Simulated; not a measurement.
A first try at a rigid scan of one bond length of ClGeH3Se, SMILES [Cl][GeH2][SeH], using the program through its Python package.

Script `scan_clgeh3se.py`:
```python
"""Potential curve of ClGeH3Se along one bond."""

import dft as az
from ase import Atoms
import numpy as np

atoms = Atoms(["Cl", "Ge", "Se", "H", "H", "H"], positions=[
    [-2.3321, 0.6934, -0.3665],
    [-0.3483, -0.0012, -0.4007],
    [0.577, 0.2701, 1.7234],
    [-0.2676, -1.4898, -0.7857],
    [0.4859, 0.7935, -1.4557],
    [1.9272, -0.33, 1.239],
])
geometry = az.Crystal.molecule_from_ase(atoms)

symbols = [site.symbol for site in geometry.cartesian_sites]
start = np.array([site.position_ang for site in geometry.cartesian_sites])
axis = (start[2] - start[1]) / np.linalg.norm(start[2] - start[1])
moving = [2, 5]
lengths, energies = [1.98, 2.15, 2.33, 2.57, 2.92, 3.5, 4.2, 5.13], []
for length in lengths:
    xyz = start.copy()
    xyz[moving] += (length - np.linalg.norm(start[2] - start[1])) * axis
    point = az.Crystal.molecule()
    for symbol, place in zip(symbols, xyz):
        point = point.atom(symbol, place.tolist())
    calc = (
        point.calculation()
        .basis(gaussian="def2-SVP")
        .functional("PBE0")
    )
    summary = calc.run(outdir="tmp", threads=1, pin="off").report
    energies.append(summary["free_energy_ev"])
    print(f"r = {length:6.3f} A  E = {energies[-1]:.5f} eV  <S^2> = {abs(summary['mean_field']['state']['spin_squared']):.3f}")

print("energy above the lowest point (eV):", [round(e - min(energies), 3) for e in energies])
```

```console
$ python scan_clgeh3se.py
Traceback (most recent call last):
  File "scan_clgeh3se.py", line 33, in <module>
    summary = calc.run(outdir="tmp", threads=1, pin="off").report
              ~~~~~~~~^^^^^^^^^^^^^^^^^^^^^^^^^^^^^^^^^^^^
TypeError: Calculation.run() got an unexpected keyword argument 'outdir'
```

What is wrong, and how is it mended?

The fault: run() has no such keyword. The correction:

```diff
--- before
+++ after
@@ -32,3 +32,3 @@
     )
-    summary = calc.run(outdir="tmp", threads=1, pin="off").report
+    summary = calc.run(threads=1, pin="off").report
     energies.append(summary["free_energy_ev"])
```

After the fix:

```console
$ python scan_clgeh3se.py
r =  1.980 A  E = -134401.43212 eV  <S^2> = 0.000
r =  2.150 A  E = -134402.59812 eV  <S^2> = 0.000
r =  2.330 A  E = -134402.94767 eV  <S^2> = 0.000
r =  2.570 A  E = -134402.73615 eV  <S^2> = 0.000
r =  2.920 A  E = -134401.94823 eV  <S^2> = 0.000
r =  3.500 A  E = -134400.62674 eV  <S^2> = 0.000
r =  4.200 A  E = -134399.54513 eV  <S^2> = 0.000
r =  5.130 A  E = -134398.81504 eV  <S^2> = 0.000
energy above the lowest point (eV): [1.516, 0.35, 0.0, 0.212, 0.999, 2.321, 3.403, 4.133]
```

Reading the output:
- Total energies depend on the basis set; only differences at equal settings carry meaning.
- The rest of the molecule is held rigid at a force-field or estimated start geometry, and the basis set is modest; single-reference methods fail as a bond breaks.
- The orbitals are restricted, so S² is zero by construction.
- Toward dissociation an unrestricted state can lie under the restricted one, by tenths of an eV for polar bonds under a functional and by 1 to 2 eV or more for others.
- Finished in 27 s on 1 thread of Intel(R) Xeon(R) Processor @ 2.30GHz (shared host), peak memory 0.33 GiB.
